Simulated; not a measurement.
# GaP (oS24): the structure under pressure, part 2 of 3

The task, for GaP (oS24): follow the structure under pressure.

DFT PBEsol, scalar-relativistic, plane waves, PAW. Earlier steps stand in the parts before.

### 3 Cell and atoms relaxed at 42.7 GPa

It takes the final geometry of step 2.

File input.yaml:

```yaml
crystal:
  lattice:
    - [2.3401927395, -2.4940948789, 0.0]
    - [2.3401927395, 2.4940948789, 0.0]
    - [0.0, 0.0, 13.405754977]
  atoms:
    - { symbol: Ga, position: [0.8954683009, 0.1045316991, 0.5909203] }
    - { symbol: Ga, position: [0.1045316991, 0.8954683009, 0.4090797] }
    - { symbol: Ga, position: [0.1045316991, 0.8954683009, 0.0909203] }
    - { symbol: Ga, position: [0.8954683009, 0.1045316991, 0.9090797] }
    - { symbol: Ga, position: [0.4131377409, 0.5868622591, 0.25] }
    - { symbol: Ga, position: [0.5868622591, 0.4131377409, 0.75] }
    - { symbol: P, position: [0.6082666133, 0.3917333867, 0.0720166073] }
    - { symbol: P, position: [0.3917333867, 0.6082666133, 0.9279833927] }
    - { symbol: P, position: [0.3917333867, 0.6082666133, 0.5720166073] }
    - { symbol: P, position: [0.6082666133, 0.3917333867, 0.4279833927] }
    - { symbol: P, position: [0.8886674671, 0.1113325329, 0.25] }
    - { symbol: P, position: [0.1113325329, 0.8886674671, 0.75] }
scf:
  occupations: { method: gaussian, width: 0.1 }
output:
  forces: true
  stress: true
  eigenvalues: true
hamiltonian:
  xc: pbesol
basis:
  ecutwfc: 500
kpoints:
  mp_grid: { grid: [12, 12, 4] }
relax:
  f_tol: 0.005
  max_steps: 60
  cell: { stress_tol: 0.05, p_target: 42.7 }
```

Run with:

```bash
dft run input.yaml --threads 4 --pin off --max-ram 10240MiB --backend cpu --events-out ev --progress --plain --runs-dir out
```

The program printed:

```text
Warning: RAYON_NUM_THREADS=4 ignored (pool sized by the plan → 4); use --threads N
Engine: dft, x86_64-unknown-linux-gnu
Pseudopotentials: kind: paw
Pseudopotential: Ga, paw, valence charge 13, recommended cutoff 420 eV (normal), Ga.paw
Pseudopotential: P, paw, valence charge 5, recommended cutoff 420 eV (normal), P.paw
Functional definition: PBEsol
  exchange = pbesol_x
  correlation = pbesol_c
Crystal: 12 atoms, lattice volume = 156.490 Å³
Basis set: ecut = 500 eV, 3993 PW (Γ), exchange–correlation on 50×50×200 points (8 copies of the dense FFT grid, shifted against one another)
Bands: 66, of which v1, the nominal top of the filled ones, is band 54 counted from 1 (53 counted from 0)
Symmetry: 8 space group operations
Space group: Cmcm (ITA 63), of the structure as read, at distance tolerance 5.4e-5 Å
k-points: 129 of 576
Non-local potential: Ga, projectors of the file, l = 0: 2, l = 1: 2, l = 2: 3, l = 3: 1
Non-local potential: P, projectors of the file, l = 0: 2, l = 1: 2, l = 2: 2
PAW form: soft (Blöchl's): semilocal exchange-correlation on the pseudo side does not see the compensation charge
PAW frozen core: Ga, regenerated for the run's functional, and the local potential with it (the file was generated under x = pbe(κ = 0.804, μ = 0.2195149727645171), c = pbe(β = 0.06672455060314922))
PAW frozen core: P, regenerated for the run's functional, and the local potential with it (the file was generated under x = pbe(κ = 0.804, μ = 0.2195149727645171), c = pbe(β = 0.06672455060314922))
PAW one-centre angular grid: Ga, 590 points (default); XC on 64 Gauss nodes
PAW one-centre angular grid: P, 110 points (default); XC on 64 Gauss nodes
Initial density: superposition of atomic densities (neutral atoms: chi_scale 0, normalization atom), corrected by the library's trained network
Initial wavefunctions: pseudopotential atomic-orbital guess
Functional: x = pbesol(κ = 0.804, μ = 0.12345679012345678), c = pbesol(β = 0.046)
SCF iter   1: F=—  HF=-26897.148582 eV  |F-HF|=—  |Δ(HF+E_count)|=         —  Δρ=5.35e-3  dr2=3.76e-2  ethr=1.77e-3  ⟨swp⟩=7.5  Hψ=35115  notcnv=0  defer=55
preconditioner: auto → Kerker (q_TF=auto, 2.565 Å⁻¹)  [metal: Δε(μ)=0.010 eV  Ē_g=14.422 eV  σ=0.100 eV  W_gap=0.06  n_scr=44 (ndim 8)  ℏωp=30.8 eV  f_vac=0.000  D(μ)=3.40/eV (n_scr^D=20)]
SCF iter   2: F=—  HF=-26897.138624 eV  |F-HF|=—  |Δ(HF+E_count)|=   9.96e-3  Δρ=2.78e-3  dr2=1.45e-2  ethr=3.48e-5  ⟨swp⟩=2.0  Hψ=14288  notcnv=0  defer=83
SCF iter   3: F=—  HF=-26897.134826 eV  |F-HF|=—  |Δ(HF+E_count)|=   3.80e-3  Δρ=1.17e-3  dr2=1.61e-3  ethr=1.34e-5  ⟨swp⟩=2.8  Hψ=14869  notcnv=0  defer=83
SCF iter   4: F=—  HF=-26897.133748 eV  |F-HF|=—  |Δ(HF+E_count)|=   1.08e-3  Δρ=2.73e-4  dr2=7.52e-5  ethr=1.49e-6  ⟨swp⟩=2.0  Hψ=14882  notcnv=0  defer=83
SCF iter   5: F=—  HF=-26897.133739 eV  |F-HF|=—  |Δ(HF+E_count)|=   8.89e-6  Δρ=7.78e-5  dr2=1.06e-5  ethr=6.96e-8  ⟨swp⟩=2.0  Hψ=11619  notcnv=0  defer=83
SCF iter   6: F=—  HF=-26897.133736 eV  |F-HF|=—  |Δ(HF+E_count)|=   2.72e-6  Δρ=1.68e-5  dr2=3.93e-7  ethr=9.78e-9  ⟨swp⟩=2.0  Hψ=11016  notcnv=0  defer=83
SCF iter   7: F=—  HF=-26897.133736 eV  |F-HF|=—  |Δ(HF+E_count)|=   3.64e-8  Δρ=8.75e-6  dr2=1.02e-7  ethr=9.26e-11  ⟨swp⟩=9.3  Hψ=38076  notcnv=0
SCF iter   8: F=-26897.133736 eV  HF=-26897.133736 eV  |F-HF|=8.26e-9  |Δ(HF+E_count)|=   1.17e-7  Δρ=2.70e-6  dr2=1.13e-8  ethr=9.26e-11  ⟨swp⟩=4.1  Hψ=30378  notcnv=0
SCF 1 converged in 8 iterations: F = -26897.133736 eV  dr2 = 1.13e-8
relax step   1: F+E_penalty+E_count = -26897.13373615 eV  Δ(F+E_penalty+E_count) = +0.000e0 eV  max|allowed force component| = 3.400e-4 eV/Å  Δτ_max = 0.0000 Å  P = +30.703 GPa  Ω = 156.490 Å³  (8 SCF iters, dr2 threshold 1.00e-7 eV, accepted)
Crystal: 12 atoms, lattice volume = 147.933 Å³
Basis set: ecut = 500 eV, 3731 PW (Γ), exchange–correlation on 50×50×200 points (8 copies of the dense FFT grid, shifted against one another)
Initial density: handed on by an earlier stage of this run
Initial wavefunctions: those handed on with the density
iter 1 solved again at ethr=1.20e-5 eV; its pass at ethr=3.10e-3 eV (dr2=1.30e-2 eV) is discarded
SCF iter   1: F=—  HF=-26895.163379 eV  |F-HF|=—  |Δ(HF+E_count)|=         —  Δρ=3.47e-3  dr2=1.35e-2  ethr=1.20e-5  ⟨swp⟩=1.9  Hψ=40638  notcnv=0
preconditioner: auto → Kerker (q_TF=auto, 2.589 Å⁻¹)  [metal: Δε(μ)=0.007 eV  Ē_g=14.662 eV  σ=0.100 eV  W_gap=0.04  n_scr=40 (ndim 8)  ℏωp=31.7 eV  f_vac=0.000  D(μ)=2.78/eV (n_scr^D=6)]
SCF iter   2: F=—  HF=-26895.160811 eV  |F-HF|=—  |Δ(HF+E_count)|=   2.57e-3  Δρ=1.95e-3  dr2=4.16e-3  ethr=1.20e-5  ⟨swp⟩=1.3  Hψ=9438  notcnv=0
SCF iter   3: F=—  HF=-26895.159886 eV  |F-HF|=—  |Δ(HF+E_count)|=   9.25e-4  Δρ=5.09e-4  dr2=2.74e-4  ethr=3.85e-6  ⟨swp⟩=2.0  Hψ=15330  notcnv=0
SCF iter   4: F=—  HF=-26895.159607 eV  |F-HF|=—  |Δ(HF+E_count)|=   2.79e-4  Δρ=2.02e-4  dr2=2.60e-5  ethr=2.54e-7  ⟨swp⟩=2.0  Hψ=15490  notcnv=0
SCF iter   5: F=—  HF=-26895.159629 eV  |F-HF|=—  |Δ(HF+E_count)|=   2.18e-5  Δρ=4.51e-5  dr2=1.79e-6  ethr=2.41e-8  ⟨swp⟩=2.0  Hψ=15196  notcnv=0
SCF iter   6: F=-26895.159629 eV  HF=-26895.159629 eV  |F-HF|=5.47e-9  |Δ(HF+E_count)|=   4.98e-7  Δρ=7.94e-6  dr2=7.30e-8  ethr=1.11e-9  ⟨swp⟩=5.9  Hψ=30863  notcnv=0
SCF 2 converged in 6 iterations: F = -26895.159629 eV  dr2 = 7.30e-8
relax step   2: F+E_penalty+E_count = -26895.15962865 eV  Δ(F+E_penalty+E_count) = +1.974e0 eV  max|allowed force component| = 6.737e-2 eV/Å  Δτ_max = 0.0251 Å  P = +43.998 GPa  Ω = 147.933 Å³  energy of the carried Pulay correction = +1.065e-3 eV  (6 SCF iters, dr2 threshold 1.20e-6 eV, accepted)
Crystal: 12 atoms, lattice volume = 148.616 Å³
Basis set: ecut = 500 eV, 3739 PW (Γ), exchange–correlation on 50×50×200 points (8 copies of the dense FFT grid, shifted against one another)
iter 1 solved again at ethr=2.25e-7 eV; its pass at ethr=3.10e-3 eV (dr2=2.43e-4 eV) is discarded
SCF iter   1: F=—  HF=-26895.346670 eV  |F-HF|=—  |Δ(HF+E_count)|=         —  Δρ=4.15e-4  dr2=2.52e-4  ethr=2.25e-7  ⟨swp⟩=2.3  Hψ=37048  notcnv=0
preconditioner: auto → Kerker (q_TF=auto, 2.587 Å⁻¹)  [metal: Δε(μ)=0.008 eV  Ē_g=14.684 eV  σ=0.100 eV  W_gap=0.04  n_scr=40 (ndim 8)  ℏωp=31.7 eV  f_vac=0.000  D(μ)=2.76/eV (n_scr^D=6)]
SCF iter   2: F=—  HF=-26895.346617 eV  |F-HF|=—  |Δ(HF+E_count)|=   5.39e-5  Δρ=2.37e-4  dr2=8.32e-5  ethr=2.25e-7  ⟨swp⟩=1.0  Hψ=8514  notcnv=0
SCF iter   3: F=—  HF=-26895.346593 eV  |F-HF|=—  |Δ(HF+E_count)|=   2.36e-5  Δρ=4.22e-5  dr2=2.14e-6  ethr=7.70e-8  ⟨swp⟩=3.0  Hψ=15748  notcnv=0
SCF iter   4: F=-26895.346591 eV  HF=-26895.346591 eV  |F-HF|=2.51e-7  |Δ(HF+E_count)|=   1.60e-6  Δρ=2.38e-5  dr2=5.19e-7  ethr=1.11e-9  ⟨swp⟩=6.4  Hψ=37972  notcnv=0
SCF 3 converged in 4 iterations: F = -26895.346591 eV  dr2 = 5.19e-7
relax step   3: F+E_penalty+E_count = -26895.34659113 eV  Δ(F+E_penalty+E_count) = -1.870e-1 eV  max|allowed force component| = 4.596e-2 eV/Å  Δτ_max = 0.0022 Å  P = +42.721 GPa  Ω = 148.616 Å³  energy of the carried Pulay correction = +9.784e-4 eV  (4 SCF iters, dr2 threshold 1.20e-6 eV, accepted)
Crystal: 12 atoms, lattice volume = 148.480 Å³
Basis set: ecut = 500 eV, 3727 PW (Γ), exchange–correlation on 50×50×200 points (8 copies of the dense FFT grid, shifted against one another)
iter 1 solved again at ethr=8.21e-7 eV; its pass at ethr=3.10e-3 eV (dr2=8.87e-4 eV) is discarded
SCF iter   1: F=—  HF=-26895.312862 eV  |F-HF|=—  |Δ(HF+E_count)|=         —  Δρ=1.09e-3  dr2=9.46e-4  ethr=8.21e-7  ⟨swp⟩=2.6  Hψ=38249  notcnv=0
preconditioner: auto → Kerker (q_TF=auto, 2.587 Å⁻¹)  [metal: Δε(μ)=0.012 eV  Ē_g=14.683 eV  σ=0.100 eV  W_gap=0.07  n_scr=40 (ndim 8)  ℏωp=31.7 eV  f_vac=0.000  D(μ)=2.61/eV (n_scr^D=6)]
SCF iter   2: F=—  HF=-26895.312723 eV  |F-HF|=—  |Δ(HF+E_count)|=   1.40e-4  Δρ=6.15e-4  dr2=3.23e-4  ethr=8.21e-7  ⟨swp⟩=1.0  Hψ=8514  notcnv=0
SCF iter   3: F=—  HF=-26895.312659 eV  |F-HF|=—  |Δ(HF+E_count)|=   6.31e-5  Δρ=6.63e-5  dr2=5.01e-6  ethr=2.99e-7  ⟨swp⟩=2.3  Hψ=12532  notcnv=0
SCF iter   4: F=—  HF=-26895.312659 eV  |F-HF|=—  |Δ(HF+E_count)|=   2.98e-7  Δρ=3.88e-5  dr2=1.19e-6  ethr=4.64e-9  ⟨swp⟩=2.0  Hψ=15479  notcnv=0
SCF iter   5: F=-26895.312658 eV  HF=-26895.312658 eV  |F-HF|=1.27e-9  |Δ(HF+E_count)|=   1.65e-6  Δρ=1.01e-5  dr2=1.05e-7  ethr=3.30e-10  ⟨swp⟩=6.8  Hψ=38271  notcnv=0
SCF 4 converged in 5 iterations: F = -26895.312658 eV  dr2 = 1.05e-7
relax step   4: F+E_penalty+E_count = -26895.31265755 eV  Δ(F+E_penalty+E_count) = +3.393e-2 eV  max|allowed force component| = 2.698e-2 eV/Å  Δτ_max = 0.0103 Å  P = +42.706 GPa  Ω = 148.480 Å³  energy of the carried Pulay correction = +9.957e-4 eV  (5 SCF iters, dr2 threshold 3.56e-7 eV, accepted)
Crystal: 12 atoms, lattice volume = 148.498 Å³
iter 1 solved again at ethr=6.47e-8 eV; its pass at ethr=3.10e-3 eV (dr2=6.99e-5 eV) is discarded
SCF iter   1: F=—  HF=-26895.317721 eV  |F-HF|=—  |Δ(HF+E_count)|=         —  Δρ=2.03e-4  dr2=7.22e-5  ethr=6.47e-8  ⟨swp⟩=3.1  Hψ=38335  notcnv=0
preconditioner: auto → Kerker (q_TF=auto, 2.587 Å⁻¹)  [metal: Δε(μ)=0.011 eV  Ē_g=14.682 eV  σ=0.100 eV  W_gap=0.06  n_scr=40 (ndim 8)  ℏωp=31.7 eV  f_vac=0.000  D(μ)=2.64/eV (n_scr^D=6)]
SCF iter   2: F=—  HF=-26895.317711 eV  |F-HF|=—  |Δ(HF+E_count)|=   9.82e-6  Δρ=1.21e-4  dr2=2.84e-5  ethr=6.47e-8  ⟨swp⟩=1.0  Hψ=8514  notcnv=0
SCF iter   3: F=—  HF=-26895.317710 eV  |F-HF|=—  |Δ(HF+E_count)|=   8.06e-7  Δρ=2.04e-5  dr2=6.62e-7  ethr=2.63e-8  ⟨swp⟩=2.3  Hψ=11890  notcnv=0
SCF iter   4: F=—  HF=-26895.317710 eV  |F-HF|=—  |Δ(HF+E_count)|=   1.79e-7  Δρ=8.79e-6  dr2=9.32e-8  ethr=6.13e-10  ⟨swp⟩=2.0  Hψ=15484  notcnv=0
SCF iter   5: F=-26895.317710 eV  HF=-26895.317710 eV  |F-HF|=1.51e-8  |Δ(HF+E_count)|=   7.13e-8  Δρ=3.08e-6  dr2=1.72e-8  ethr=4.21e-11  ⟨swp⟩=4.8  Hψ=31980  notcnv=0
SCF 5 converged in 5 iterations: F = -26895.317710 eV  dr2 = 1.72e-8
relax step   5: F+E_penalty+E_count = -26895.31770967 eV  Δ(F+E_penalty+E_count) = -5.052e-3 eV  max|allowed force component| = 4.267e-3 eV/Å  Δτ_max = 0.0047 Å  P = +42.702 GPa  Ω = 148.498 Å³  energy of the carried Pulay correction = +9.935e-4 eV  (5 SCF iters, dr2 threshold 4.55e-8 eV, accepted)
Basis set: ecut = 500 eV, 3731 PW (Γ), exchange–correlation on 50×50×192 points (8 copies of the dense FFT grid, shifted against one another)
Initial wavefunctions: pseudopotential atomic-orbital guess (no wavefunctions were taken with the density)
iter 1 solved again at ethr=2.01e-7 eV; its pass at ethr=3.10e-3 eV (dr2=2.17e-4 eV) is discarded
SCF iter   1: F=—  HF=-26895.316867 eV  |F-HF|=—  |Δ(HF+E_count)|=         —  Δρ=3.84e-5  dr2=5.76e-7  ethr=2.01e-7  ⟨swp⟩=3.0  Hψ=58136  notcnv=0
preconditioner: auto → Kerker (q_TF=auto, 2.587 Å⁻¹)  [metal: Δε(μ)=0.007 eV  Ē_g=14.682 eV  σ=0.100 eV  W_gap=0.04  n_scr=40 (ndim 8)  ℏωp=31.7 eV  f_vac=0.000  D(μ)=2.64/eV (n_scr^D=6)]
SCF iter   2: F=—  HF=-26895.316857 eV  |F-HF|=—  |Δ(HF+E_count)|=   9.38e-6  Δρ=3.05e-5  dr2=5.33e-7  ethr=5.34e-10  ⟨swp⟩=2.0  Hψ=14237  notcnv=0
SCF iter   3: F=—  HF=-26895.316857 eV  |F-HF|=—  |Δ(HF+E_count)|=   4.40e-8  Δρ=4.43e-6  dr2=1.02e-8  ethr=4.93e-10  ⟨swp⟩=2.1  Hψ=13510  notcnv=0
SCF iter   4: F=—  HF=-26895.316857 eV  |F-HF|=—  |Δ(HF+E_count)|=   7.00e-8  Δρ=1.61e-6  dr2=2.84e-9  ethr=9.44e-12  ⟨swp⟩=2.0  Hψ=15505  notcnv=0
SCF iter   5: F=—  HF=-26895.316857 eV  |F-HF|=—  |Δ(HF+E_count)|=   6.17e-9  Δρ=3.02e-7  dr2=1.61e-10  ethr=2.63e-12  ⟨swp⟩=2.0  Hψ=15505  notcnv=0
SCF iter   6: F=-26895.316857 eV  HF=-26895.316857 eV  |F-HF|=1.46e-11  |Δ(HF+E_count)|=  1.09e-11  Δρ=6.62e-8  dr2=1.55e-11  ethr=1.00e-12  ⟨swp⟩=4.7  Hψ=31249  notcnv=0
SCF 6 converged in 6 iterations: F = -26895.316857 eV  dr2 = 1.55e-11
relax step   6: F+E_penalty+E_count = -26895.31685725 eV  Δ(F+E_penalty+E_count) = +8.524e-4 eV  max|allowed force component| = 4.224e-3 eV/Å  Δτ_max = 0.0000 Å  P = +42.696 GPa  Ω = 148.498 Å³  stress off target by 1.90e-2 GPa  SCF on the basis re-selected at this cell (its energy is not comparable with the rows above)  (6 SCF iters)
basis re-selected at this cell: Δ(F+E_penalty+E_count) = +8.524e-4 eV, ΔP = -0.006 GPa vs the last step (what re-selecting the basis moved, of the pressure what is left beyond the Pulay correction that the steps carried, after the strain that the cell walked since its last selection, with what the two solves' SCF thresholds leave and, on support functions, any second-order correction that the steps lacked; it is no measure of the basis error at this ecutwfc). The dense FFT grid was sized anew with the basis: this SCF ran on 25×25×96 points, the steps before it on 25×25×100, so part of this shift can come from that change (see relax.cell in the input reference). This SCF's stress stands 1.90e-2 GPa from its target on what of the cell is left free (relax.cell.stress_tol is 5.00e-2 GPa) and its largest allowed force component is 4.22e-3 eV/Å (relax.f_tol is 5.00e-3 eV/Å): within both
SCF converged after 6 iterations
Free energy (F): -26895.316857 eV
Harris-Foulkes:  -26895.316857 eV  (|F-HF|=1.46e-11)
Internal energy: -26895.303661 eV  (E = F + TS)
E sigma→0 (E₀):  -26895.310259 eV
Entropy (-TS):   -0.013196 eV (-1.100 meV/atom)
Fermi energy:    15.184111 eV
--- Per-component energies (eV) ---
  E_band       = 371.099447
  E_kinetic    = 1183.383023
  E_local      = -10493.275230  (includes V_loc(G=0)·N_el)
  E_nonlocal   = 2761.307182
  E_hartree    = 5086.556723
  E_xc         = -812.990300
  E_vxc        = -759.185293  (∫ρ·V_xc dr)
  E_paw        = -15011.726305  (= ΣΔE_a)
  E_vpaw       = -2494.243536  (= ΣTr[D̂ρ^β])
  E_aug_tail   = -0.000232  (compensation charges beyond the density's cutoff)
  E_ewald      = -9614.012965
  E_core_change = 5.454443  (= ΣΔE_core)
  E_smearing   = -0.013196  (= −TS)
  E_closure    = 0.000000  (closes the sum)
  Σ components = -26895.316857   (vs F -26895.316857, Δ=0.00e0)
--- Forces (eV/Å), atoms counted from 1 ---
  atom   1  Ga     0.00000000     0.00074993    -0.00422393
  atom   2  Ga    -0.00000000    -0.00074993     0.00422393
  atom   3  Ga    -0.00000000    -0.00074993    -0.00422393
  atom   4  Ga     0.00000000     0.00074993     0.00422393
  atom   5  Ga     0.00000000     0.00171193    -0.00000000
  atom   6  Ga    -0.00000000    -0.00171193     0.00000000
  atom   7  P      0.00000000     0.00165487    -0.00112443
  atom   8  P     -0.00000000    -0.00165487     0.00112443
  atom   9  P     -0.00000000    -0.00165487    -0.00112443
  atom  10  P      0.00000000     0.00165487     0.00112443
  atom  11  P      0.00000000    -0.00313150     0.00000000
  atom  12  P     -0.00000000     0.00313150    -0.00000000
  max |Σ_I F_I| component: 1.21e-17 eV/Å
--- Stress (GPa, compression-positive) ---
       42.704788       0.000000      -0.000000
        0.000000      42.702773       0.000000
       -0.000000       0.000000      42.680993
  P = ⅓ Tr σ = 42.6962 GPa (426.962 kbar)
--- Band table (eV; the first three rows and the last of 129) ---
  k-point 0: bands = ["-1.8717", "-1.3910", "-1.0133", "-0.8756", "-0.7757", "-0.7475", "-0.6296", "-0.6001", "-0.5529", "-0.5480", "-0.5282", "-0.5204", "-0.5063", "-0.4732", "-0.4405", "-0.4334", "-0.4302", "-0.4274", "-0.4239", "-0.4156", "-0.3903", "-0.3578", "-0.3564", "-0.3142", "-0.3031", "-0.2892", "-0.2720", "-0.2654", "-0.2488", "-0.2464", "-0.2299", "-0.2232", "-0.1702", "1.5646", "2.1329", "5.5912", "6.3580", "10.3672", "10.3964", "10.7544", "10.7657", "10.9061", "11.1818", "11.2492", "11.4079", "11.4890", "11.6618", "11.7325", "12.0921", "12.1060", "12.1426", "14.2818", "14.4773", "14.5005", "15.0279", "15.3897", "17.4934", "17.7372", "17.7724", "17.8492", "17.9686", "18.1974", "18.4144", "19.0095", "19.4600", "20.3230"]
  k-point 1: bands = ["-1.8261", "-1.5099", "-0.9664", "-0.8864", "-0.7786", "-0.7563", "-0.6218", "-0.5925", "-0.5513", "-0.5359", "-0.5284", "-0.5164", "-0.5022", "-0.4707", "-0.4522", "-0.4383", "-0.4337", "-0.4336", "-0.4188", "-0.4166", "-0.3849", "-0.3505", "-0.3467", "-0.3177", "-0.3045", "-0.3012", "-0.2768", "-0.2720", "-0.2480", "-0.2424", "-0.2312", "-0.1797", "-0.0341", "1.0322", "2.7741", "4.7614", "7.2583", "9.7449", "10.4360", "10.5092", "10.7249", "10.7819", "11.2099", "11.3661", "11.3696", "11.4068", "11.8238", "12.0652", "12.1003", "12.1383", "12.6042", "13.8870", "14.0430", "14.7089", "15.2625", "15.7624", "16.9701", "17.3994", "17.6540", "18.0607", "18.1190", "18.4290", "18.6478", "19.1829", "19.2223", "19.9935"]
  k-point 2: bands = ["-1.6955", "-1.6955", "-0.9161", "-0.9161", "-0.7720", "-0.7720", "-0.6029", "-0.6029", "-0.5457", "-0.5457", "-0.5073", "-0.5073", "-0.4874", "-0.4874", "-0.4561", "-0.4561", "-0.4341", "-0.4341", "-0.4182", "-0.4182", "-0.3682", "-0.3682", "-0.3339", "-0.3339", "-0.2900", "-0.2900", "-0.2888", "-0.2888", "-0.2356", "-0.2356", "-0.2073", "-0.2073", "0.4161", "0.4161", "3.7240", "3.7240", "8.4993", "8.4993", "10.5443", "10.5443", "10.6210", "10.6210", "11.2903", "11.2903", "11.4526", "11.4526", "11.9618", "11.9618", "12.1201", "12.1201", "13.6773", "13.6773", "13.8379", "13.8379", "16.0244", "16.0244", "16.9168", "16.9168", "17.4274", "17.4274", "18.5777", "18.5777", "19.3494", "19.3494", "19.3512", "19.3512"]
  k-point 128: bands = ["-1.1146", "-1.1146", "-0.9020", "-0.9020", "-0.8298", "-0.8298", "-0.6883", "-0.6883", "-0.5459", "-0.5459", "-0.5416", "-0.5416", "-0.4710", "-0.4710", "-0.4047", "-0.4047", "-0.3719", "-0.3719", "-0.2834", "-0.2834", "-0.2763", "-0.2763", "-0.2649", "-0.2649", "-0.2394", "-0.2394", "-0.2015", "-0.2015", "-0.1899", "-0.1899", "3.3363", "3.3363", "4.2628", "4.2628", "5.1569", "5.1569", "6.5290", "6.5290", "6.6532", "6.6532", "7.1339", "7.1339", "7.4190", "7.4190", "8.2506", "8.2506", "9.4880", "9.4880", "10.1855", "10.1855", "10.4955", "10.4955", "11.0202", "11.0202", "14.1420", "14.1420", "15.5068", "15.5068", "15.5810", "15.5810", "18.2281", "18.2281", "19.9357", "19.9357", "21.6998", "21.6998"]
--- Relaxed structure (5 steps of the walk, 5 accepted, 1 SCFs on fresh bases) ---
  F+E_penalty+E_count = -26895.31685725 eV   max|allowed force component| = 4.224e-3 eV/Å   (the final SCF, on the basis selected at the relaxed cell)
  cell:  # Å, volume = 148.4981 Å³
    - [2.304172668973979, -2.4594420228599305, 0.0]
    - [2.304172668973979, 2.4594420228599305, 0.0]
    - [0.0, 0.0, 13.102054270559943]
  atoms:
    - { symbol: Ga, position: [0.8917329080272337, 0.10826709197276607, 0.5903257391247408] }
    - { symbol: Ga, position: [0.10826709197276607, 0.8917329080272337, 0.4096742608752591] }
    - { symbol: Ga, position: [0.10826709197276607, 0.8917329080272337, 0.09032573912474083] }
    - { symbol: Ga, position: [0.8917329080272337, 0.10826709197276607, 0.9096742608752596] }
    - { symbol: Ga, position: [0.4063884632643027, 0.5936115367356972, 0.25] }
    - { symbol: Ga, position: [0.5936115367356972, 0.4063884632643027, 0.75] }
    - { symbol: P, position: [0.6120782842814004, 0.38792171571859946, 0.07303330631440688] }
    - { symbol: P, position: [0.38792171571859946, 0.6120782842814004, 0.9269666936855933] }
    - { symbol: P, position: [0.38792171571859946, 0.6120782842814004, 0.5730333063144071] }
    - { symbol: P, position: [0.6120782842814004, 0.38792171571859946, 0.4269666936855931] }
    - { symbol: P, position: [0.8836265317508931, 0.11637346824910677, 0.25] }
    - { symbol: P, position: [0.11637346824910677, 0.8836265317508931, 0.75] }
```

Wall time 3.3 min (4 threads of Intel Xeon at 2.70GHz, shared host); peak memory 1.5 GiB.

The steps of the relaxation:

```
step  E - E(step 1) (eV/cell)  largest force component (eV/Å)  pressure (GPa)  volume (Å³)
   1                   0.0000                          0.0003           30.70       156.49
   2                   1.9741                          0.0674           44.00       147.93
   3                   1.7871                          0.0460           42.72       148.62
   4                   1.8211                          0.0270           42.71       148.48
   5                   1.8160                          0.0043           42.70       148.50
   6                   1.8169                          0.0042           42.70       148.50
```

Step 1 is the start. Step 6 repeats the geometry before it on a plane-wave basis chosen anew for that cell, so its energy need not be comparable with the rows above.

Lengths and angles in the start's conventional setting:

«Before» is this run's own start.

|  | before | after | change |
| --- | --- | --- | --- |
| a (Å) | 4.680 | 4.608 | -1.5 % |
| b (Å) | 4.988 | 4.919 | -1.4 % |
| c (Å) | 13.406 | 13.102 | -2.3 % |
| volume (Å³/atom) | 13.04 | 12.37 | -5.1 % |
| shortest distance (Å) | 2.212 | 2.209 | -0.2 % |
| space group (0.01 Å) | Cmcm | Cmcm | same |

Forces and stress were held to the start's 8 operations: a distortion of lower symmetry was not tested.

(Continued in part 3 of 3.)
